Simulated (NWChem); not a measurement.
# C3H5F; SMILES C1CC1F

```xyz
9

F     -0.1988    -1.4616     0.0000
C      0.4689    -0.2629     0.0000
C     -0.1329     0.8785    -0.7616
C     -0.1329     0.8785     0.7616
H      1.5640    -0.4069     0.0000
H      0.5336     1.5663    -1.3053
H     -1.0949     0.6765    -1.2576
H     -1.0949     0.6765     1.2576
H      0.5336     1.5663     1.3053
```
Atoms are numbered in this order, from 1.

Computed with NWChem. Pople sets run with spherical d functions. STO-3G and 3-21G are far too small for this property and stand as cheap habits. The geometry was optimised at PBE-D3(BJ)/def2-SVP. Field at 589 nm.

```tsv
level	isotropic polarisability (bohr³)	anisotropy (bohr³)	relative time
B3LYP/STO-3G	16.3	2.0	1
B3LYP/6-31G*	30.9	1.3	4
B3LYP/def2-SVP	31.8	1.7	5
B3LYP/def2-SVPD	37.7	3.4	10
B3LYP/aug-cc-pVDZ	38.7	3.8	30
```

Times are rough ratios from one shared machine.
